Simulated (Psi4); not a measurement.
# RbI (SMILES [Rb][I]) at PBE0/def2-TZVPP (core potential)

Aim: the vertical ionisation energy of RbI at PBE0/def2-TZVPP (core potential), from 2 runs. 

The results are computed with Psi4 1.11.

### Step 1. The system as given

RbI: 2 atoms, total charge 0, spin state singlet. SMILES: `[Rb][I]`. The bond length is the measured one.

Bond lengths: Rb1–I2 3.177 Å.

### Step 2. Energy and forces at PBE0/def2-TZVPP (core potential)

irb.xyz

```xyz
2
IRb
Rb     0.000000     0.000000     0.000000
I      0.000000     0.000000     3.176879
```

run.py

```python
import psi4

psi4.set_memory(1600000000)
psi4.set_num_threads(1)
psi4.set_output_file('irb.out', False)

with open('irb.xyz') as f:
    atoms = ''.join(f.readlines()[2:])
m = psi4.geometry('0 1\n' + atoms + 'symmetry c1\nno_reorient\nno_com')

options = {'basis': 'def2-TZVPP', 'puream': True, 'e_convergence': 1e-09, 'd_convergence': 1e-08, 'scf_type': 'pk', 'dft_radial_points': 99, 'dft_spherical_points': 590}
psi4.set_options(options)

energy_value, wavefunction = psi4.gradient('PBE0', return_wfn=True)
psi4.oeprop(wavefunction, 'MULLIKEN_CHARGES', 'LOWDIN_CHARGES', 'DIPOLE')
print('gradient / Eh bohr^-1')
print(energy_value.np.round(6))
print(f'energy = {wavefunction.energy():.10f} Eh')
```

Run with:

```
$ python run.py
```

irb.out:

```text
[...]
    !!!  WARNING: ECP capability is in beta. Please check occupations closely.  !!!
[...]
  Running in c1 symmetry.
[...]
  Nuclear repulsion =   37.478566983744109
[...]
  Multiplicity = 1
[...]
  Nalpha       = 17
  Nbeta        = 17
[...]
    Number of basis functions: 90
[...]
   @RKS iter   1:  -321.55641813907135   -2.64523e+00   9.70655e-03 ADIIS/DIIS
[...]
   @RKS iter  10:  -321.89891454437543   -8.34461e-11   9.32922e-09 DIIS
[...]
    Orbital Energies [Eh]
    ---------------------
    Doubly Occupied:
       1A     -6.792644     2A     -4.800217     3A     -4.799412
       4A     -4.799412     5A     -1.827686     6A     -1.827260
       7A     -1.827260     8A     -1.826442     9A     -1.826441
      10A     -1.313110    11A     -0.674301    12A     -0.674189
      13A     -0.674189    14A     -0.593054    15A     -0.208441
      16A     -0.198378    17A     -0.198378
[...]
  @RKS Final Energy:  -321.89891454437543
   => Energetics <=
    Nuclear Repulsion Energy =             37.4785669837441091
    One-Electron Energy =                -635.1572821139078542
    Two-Electron Energy =                 295.6549667056201542
    DFT Exchange-Correlation Energy =     -19.8751661198318779
    Empirical Dispersion Energy =           0.0000000000000000
    VV10 Nonlocal Energy =                  0.0000000000000000
    Total Energy =                       -321.8989145443754296
[...]
  -Total Gradient:
     Atom            X                  Y                   Z
    ------   -----------------  -----------------  -----------------
       1        0.000000000041    -0.000000000027     0.003789687400
       2       -0.000000000041     0.000000000027    -0.003802925345
[...]
 Multipole Moments:
 ------------------------------------------------------------------------------------
     Multipole            Electronic (a.u.)      Nuclear  (a.u.)        Total (a.u.)
 ------------------------------------------------------------------------------------
 L = 1.  Multiply by 2.5417464519 to convert [e a0] to [Debye]
 Dipole X            :          0.0000000            0.0000000            0.0000000
 Dipole Y            :         -0.0000000            0.0000000           -0.0000000
 Dipole Z            :       -154.6093696          150.0857811           -4.5235885
 Magnitude           :                                                    4.5235885
[...]
  Mulliken Charges: (a.u.)
   Center  Symbol    Alpha    Beta     Spin     Total
       1    RB     4.12378  4.12378  0.00000  0.75244
       2     I    12.87622 12.87622  0.00000 -0.75244
   Total alpha = 17.00000, Total beta = 17.00000, Total charge =  0.00000
  Lowdin Charges: (a.u.)
   Center  Symbol    Alpha    Beta     Spin     Total
       1    RB     4.30634  4.30634  0.00000  0.38732
       2     I    12.69366 12.69366  0.00000 -0.38732
  Total alpha = 17.00000, Total beta = 17.00000, Total charge = -0.00000
```

On the terminal:

```text
gradient / Eh bohr^-1
[[ 0.       -0.        0.00379 ]
 [-0.        0.       -0.003803]]
energy = -321.8989145444 Eh
```

Wall time 8.7 s (1 thread of Intel Xeon 6975P-C (Granite Rapids), shared host); peak memory 0.55 GiB.

### Step 3. The doublet cation

job.json

```json
{
  "schema_name": "qcschema_input",
  "schema_version": 1,
  "molecule": {
    "schema_name": "qcschema_molecule",
    "schema_version": 2,
    "symbols": ["Rb", "I"],
    "geometry": [0.0, 0.0, 0.0, 0.0, 0.0, 6.00343124],
    "molecular_charge": 1,
    "molecular_multiplicity": 2,
    "fix_symmetry": "c1",
    "fix_com": true,
    "fix_orientation": true
  },
  "driver": "gradient",
  "model": {
    "method": "pbe0",
    "basis": "def2-TZVPP"
  },
  "keywords": {
    "reference": "uks",
    "puream": true,
    "e_convergence": 1e-09,
    "d_convergence": 1e-08,
    "scf_type": "pk",
    "dft_radial_points": 99,
    "dft_spherical_points": 590,
    "maxiter": 100,
    "scf_properties": ["LOWDIN_CHARGES", "MAYER_INDICES", "QUADRUPOLE"]
  }
}
```

Run with:

```
$ psi4 --qcschema job.json -n 1 --memory 1600MB
```

stdout (excerpt; [...] marks lines left out):

```text
[...]
    !!!  WARNING: ECP capability is in beta. Please check occupations closely.  !!!
[...]
  Running in c1 symmetry.
[...]
  Nuclear repulsion =   37.478567006957171
[...]
  Multiplicity = 2
[...]
  Nalpha       = 17
  Nbeta        = 16
[...]
    Number of basis functions: 90
[...]
   @UKS iter   1:  -321.46118321482493   -2.55000e+00   7.51459e-03 ADIIS/DIIS
[...]
   @UKS iter  10:  -321.61967396502018   -3.29692e-12   3.51931e-09 DIIS
[...]
   @S^2 Observed:                7.534014910E-01
[...]
  @UKS Final Energy:  -321.61967396502018
   => Energetics <=
    Nuclear Repulsion Energy =             37.4785670069571708
    One-Electron Energy =                -626.3974320395616360
    Two-Electron Energy =                 286.9959204988895181
    DFT Exchange-Correlation Energy =     -19.6967294313052612
    Empirical Dispersion Energy =           0.0000000000000000
    VV10 Nonlocal Energy =                  0.0000000000000000
    Total Energy =                       -321.6196739650201835
[...]
 Multipole Moments:
 ------------------------------------------------------------------------------------
     Multipole            Electronic (a.u.)      Nuclear  (a.u.)        Total (a.u.)
 ------------------------------------------------------------------------------------
 L = 1.  Multiply by 2.5417464519 to convert [e a0] to [Debye]
 Dipole X            :          0.0000000            0.0000000            0.0000000
 Dipole Y            :          0.0000000            0.0000000            0.0000000
 Dipole Z            :       -149.3243982          150.0857810            0.7613828
 Magnitude           :                                                    0.7613828
 L = 2.  Multiply by 1.3450342976 to convert [e a0^2] to [Debye ang]
 Quadrupole XX       :        -28.7821577            0.0000000          -28.7821577
 Quadrupole XY       :          0.4242766            0.0000000            0.4242766
[...]
  -Total Gradient:
     Atom            X                  Y                   Z
    ------   -----------------  -----------------  -----------------
       1       -0.000000000081    -0.000000000294     0.022724746218
       2        0.000000000081     0.000000000294    -0.022737307835
[...]
```

The result, in JSON:

```text
{
 "driver": "gradient",
 "model": {
  "method": "pbe0",
  "basis": "def2-TZVPP"
 },
 "success": true,
 "return_result": [-8.07776530618695e-11, -2.938155308072459e-10, 0.022724746218180148, 8.061013292259792e-11, 2.9403723704207204e-10, -0.02273730783519216],
 "properties": {
  "calcinfo_nbasis": 90,
  "calcinfo_nmo": 90,
  "calcinfo_nalpha": 17,
  "calcinfo_nbeta": 16,
  "calcinfo_natom": 2,
  "nuclear_repulsion_energy": 37.47856700695717,
  "return_energy": -321.6196739650202,
  "return_gradient": [-8.07776530618695e-11, -2.938155308072459e-10, 0.022724746218180148, 8.061013292259792e-11, 2.9403723704207204e-10, -0.02273730783519216],
  "scf_one_electron_energy": -626.3974320395616,
  "scf_two_electron_energy": 286.9959204988895,
  "scf_xc_energy": -19.69672943130526,
  "scf_dipole_moment": [5.150809693031346e-10, 3.913106278436345e-08, 0.761382831778235],
  "scf_total_energy": -321.6196739650202,
  "scf_total_gradient": [-8.07776530618695e-11, -2.938155308072459e-10, 0.022724746218180148, 8.061013292259792e-11, 2.9403723704207204e-10, -0.02273730783519216],
  "scf_iterations": 10
 }
}
```

It took 11 s on 1 thread of Intel Xeon 6975P-C (Granite Rapids), shared host; peak memory 0.56 GiB.

### Step 4. What came out

Level: PBE0/def2-TZVPP (core potential).

| quantity | value |
| --- | --- |
| singlet RbI: total energy | -321.89891 Eh |
| singlet RbI: dipole moment | 11.50 D |
| singlet RbI: HOMO energy | -5.40 eV |
| singlet RbI: LUMO energy | -1.50 eV |
| singlet RbI: HOMO–LUMO gap | 3.90 eV |
| singlet RbI: largest force on an atom | 0.196 eV/Å |
| doublet cation: total energy | -321.61967 Eh |
| doublet cation: HOMO energy (highest over α and β) | -12.22 eV |
| doublet cation: LUMO energy (lowest over α and β) | -9.85 eV |
| doublet cation: ⟨S²⟩ | 0.753 |
| doublet cation: largest force on an atom | 1.169 eV/Å |
| vertical ionisation energy (to the doublet cation) | 7.599 eV |

In words: Removing an electron at fixed nuclei costs 7.60 eV (733 kJ/mol). −ε(HOMO) before ionisation, 5.40 eV, is 2.20 eV below this ionisation energy.
